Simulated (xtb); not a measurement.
# C2H6OSSi (SMILES CC(=O)[SiH2]S): GFN1-xTB

Aim: the vertical ionisation energy of C2H6OSSi at GFN1-xTB, from 2 runs. 

The results are computed with xtb 6.7.1.

18 further runs of the same task are left out: 18 set aside as unsound or not needed.

### 1 The structure to begin with

The species is C2H6OSSi (11 atoms), meant as a singlet with charge 0. As SMILES, `CC(=O)[SiH2]S`. Geometry: relaxed at GFN2-xTB. This is one conformer, not always the lowest.

Bond lengths: C1–C2 1.502 Å, C2–O3 1.210 Å, C2–Si4 1.929 Å, Si4–S5 2.152 Å, C1–H6 1.088 Å, C1–H7 1.087 Å, C1–H8 1.089 Å, Si4–H9 1.454 Å, Si4–H10 1.454 Å, S5–H11 1.325 Å. Some angles: C1–C2–O3 122.9°, C1–C2–Si4 117.4°, O3–C2–Si4 119.7°, C2–Si4–S5 106.9°, C2–C1–H6 109.9°, C2–C1–H7 111.2°, C2–C1–H8 108.2°, C2–Si4–H9 109.5°, C2–Si4–H10 111.1°, S5–Si4–H9 109.6°.

### 2 Energy and gradient at GFN1-xTB

Contents of .CHRG:

```
0
```

Contents of .UHF:

```
0
```

Contents of coord:

```
$coord
     -1.748828144774     -0.601877770693      2.485745744333  c
     -0.220984573014      1.292421491154      1.023286696485  c
      0.673252726420      3.166878628693      1.977768464772  o
      0.347218278139      0.618601846896     -2.513165670401  si
      3.095182419525     -2.371228341180     -2.722415044181  s
     -1.087745254596     -2.503376889075      2.071763442211  h
     -1.651091509608     -0.233324484608      4.504918108495  h
     -3.705752930391     -0.467839496674      1.863742390412  h
      1.344955877419      2.872213634080     -3.727617061653  h
     -1.881071178975     -0.489250093666     -3.678257415278  h
      4.834864289855     -1.283237422188     -1.285788552457  h
$end
```

Run with:

```console
$ xtb coord --grad --gfn 1 | tee run.log
```

The program printed:

```text
* xtb version 6.7.1
[...]
          :  # basis functions                  44          :
[...]
          :  # electrons                        30          :
[...]
          :  Hamiltonian                  GFN1-xTB          :
[...]
          :  net charge                          0          :
          :  unpaired electrons                  0          :
[...]
   *** convergence criteria satisfied after 10 iterations ***
[...]
         ::                     SUMMARY                     ::
         :::::::::::::::::::::::::::::::::::::::::::::::::::::
         :: total energy             -17.740033077899 Eh    ::
         :: gradient norm              0.047170598387 Eh/a0 ::
         :: HOMO-LUMO gap              2.906142151730 eV    ::
         ::.................................................::
         :: SCC energy               -17.889474257881 Eh    ::
         :: -> electrostatic           0.050152343225 Eh    ::
         :: repulsion energy           0.153794229712 Eh    ::
         :: dispersion energy         -0.004353049731 Eh    ::
         :: halogen bond corr.         0.000000000000 Eh    ::
         :: add. restraining           0.000000000000 Eh    ::
         :: total charge              -0.000000000000 e     ::
         :::::::::::::::::::::::::::::::::::::::::::::::::::::
[...]
        15        2.0000           -0.4032507             -10.9730 (HOMO)
        16                         -0.2964519              -8.0669 (LUMO)
[...]
     #   Z sym  total        # sym  WBO       # sym  WBO       # sym  WBO
 ---------------------------------------------------------------------------
     1   6 c    3.995 --     2 c    0.991     7 h    0.978     6 h    0.964
                             8 h    0.955
     2   6 c    3.762 --     3 o    1.772     1 c    0.991     4 si   0.902
     3   8 o    2.037 --     2 c    1.772     4 si   0.133
     4  14 si   4.368 --     5 s    1.361    10 h    0.926     9 h    0.923
                             2 c    0.902     3 o    0.133
     5  16 s    2.362 --     4 si   1.361    11 h    0.911
     6   1 h    1.009 --     1 c    0.964
     7   1 h    1.002 --     1 c    0.978
     8   1 h    1.004 --     1 c    0.955
     9   1 h    0.994 --     4 si   0.923
    10   1 h    0.992 --     4 si   0.926
    11   1 h    0.976 --     5 s    0.911
[...]
          | TOTAL ENERGY              -17.740033077899 Eh   |
          | GRADIENT NORM               0.047170598387 Eh/α |
          | HOMO-LUMO GAP               2.906142151730 eV   |
           -------------------------------------------------
[...]
```

Standard error:

```text
normal termination of xtb
```

It took 0.093 s on 1 thread of AMD EPYC, shared host.

### 3 The doublet cation

Contents of detailed.inp:

```
$chrg 1
$spin 1
$end
```

Contents of struc.tmol:

```
$coord
     -1.748828144774     -0.601877770693      2.485745744333  c
     -0.220984573014      1.292421491154      1.023286696485  c
      0.673252726420      3.166878628693      1.977768464772  o
      0.347218278139      0.618601846896     -2.513165670401  si
      3.095182419525     -2.371228341180     -2.722415044181  s
     -1.087745254596     -2.503376889075      2.071763442211  h
     -1.651091509608     -0.233324484608      4.504918108495  h
     -3.705752930391     -0.467839496674      1.863742390412  h
      1.344955877419      2.872213634080     -3.727617061653  h
     -1.881071178975     -0.489250093666     -3.678257415278  h
      4.834864289855     -1.283237422188     -1.285788552457  h
$end
```

Run with:

```console
$ xtb struc.tmol --gfn 1 -I detailed.inp --grad > run.log
```

The program printed:

```text
* xtb version 6.7.1
[...]
          :  # basis functions                  44          :
[...]
          :  # electrons                        29          :
[...]
          :  Hamiltonian                  GFN1-xTB          :
[...]
          :  net charge                          1          :
          :  unpaired electrons                  1          :
[...]
   *** convergence criteria satisfied after 15 iterations ***
[...]
         ::                     SUMMARY                     ::
         :::::::::::::::::::::::::::::::::::::::::::::::::::::
         :: total energy             -17.224041979374 Eh    ::
         :: gradient norm              0.100697416547 Eh/a0 ::
         :: HOMO-LUMO gap              2.611582402113 eV    ::
         ::.................................................::
         :: SCC energy               -17.373483159356 Eh    ::
         :: -> electrostatic           0.133036982733 Eh    ::
         :: repulsion energy           0.153794229712 Eh    ::
         :: dispersion energy         -0.004353049731 Eh    ::
         :: halogen bond corr.         0.000000000000 Eh    ::
         :: add. restraining           0.000000000000 Eh    ::
         :: total charge               1.000000000153 e     ::
         :::::::::::::::::::::::::::::::::::::::::::::::::::::
[...]
        15        1.0002           -0.6274974             -17.0751 (HOMO)
        16                         -0.5315235             -14.4635 (LUMO)
[...]
     #   Z sym  total        # sym  WBO       # sym  WBO       # sym  WBO
 ---------------------------------------------------------------------------
     1   6 c    3.951 --     2 c    0.969     6 h    0.948     7 h    0.945
                             8 h    0.930
     2   6 c    3.693 --     3 o    1.936     1 c    0.969     4 si   0.630
     3   8 o    2.280 --     2 c    1.936     4 si   0.127
     4  14 si   4.059 --     5 s    1.383    10 h    0.898     9 h    0.877
                             2 c    0.630     3 o    0.127
     5  16 s    2.539 --     4 si   1.383    11 h    0.879
     6   1 h    0.997 --     1 c    0.948
     7   1 h    0.982 --     1 c    0.945
     8   1 h    0.987 --     1 c    0.930
     9   1 h    0.992 --     4 si   0.877
    10   1 h    0.992 --     4 si   0.898
    11   1 h    0.952 --     5 s    0.879
[...]
          | TOTAL ENERGY              -17.224041979374 Eh   |
          | GRADIENT NORM               0.100697416547 Eh/α |
          | HOMO-LUMO GAP               2.611582402113 eV   |
           -------------------------------------------------
[...]
```

Standard error:

```text
normal termination of xtb
```

Run time: 0.1 s. Hardware: 1 thread of AMD EPYC, shared host.

### 4 Summary of results

At GFN1-xTB:

| quantity | value |
| --- | --- |
| singlet C2H6OSSi: total energy | -17.74003 Eh |
| singlet C2H6OSSi: dipole moment | 2.25 D |
| singlet C2H6OSSi: HOMO energy | -10.97 eV |
| singlet C2H6OSSi: LUMO energy | -8.07 eV |
| singlet C2H6OSSi: HOMO–LUMO gap | 2.91 eV |
| singlet C2H6OSSi: dispersion energy | -11.43 kJ/mol |
| singlet C2H6OSSi: largest force on an atom | 1.524 eV/Å |
| doublet cation: total energy | -17.22404 Eh |
| doublet cation: HOMO energy (partly filled) | -17.08 eV |
| doublet cation: LUMO energy | -14.46 eV |
| doublet cation: dispersion energy | -11.43 kJ/mol |
| doublet cation: largest force on an atom | 3.491 eV/Å |
| vertical ionisation energy (to the doublet cation) | 14.041 eV |

What this shows: The vertical ionisation energy comes to 14.04 eV (1355 kJ/mol). The largest force (singlet C2H6OSSi) is 1.52 eV/Å: the shape isn't a stationary point for this species at this level. xTB total energies overstate such differences by several eV unless an empirical shift is taken off; none is applied here. Mulliken charges (singlet C2H6OSSi) run from -0.48 on O3 to +0.32 on C2. Mulliken charges (doublet cation) run from -0.30 on O3 to +0.45 on Si4.
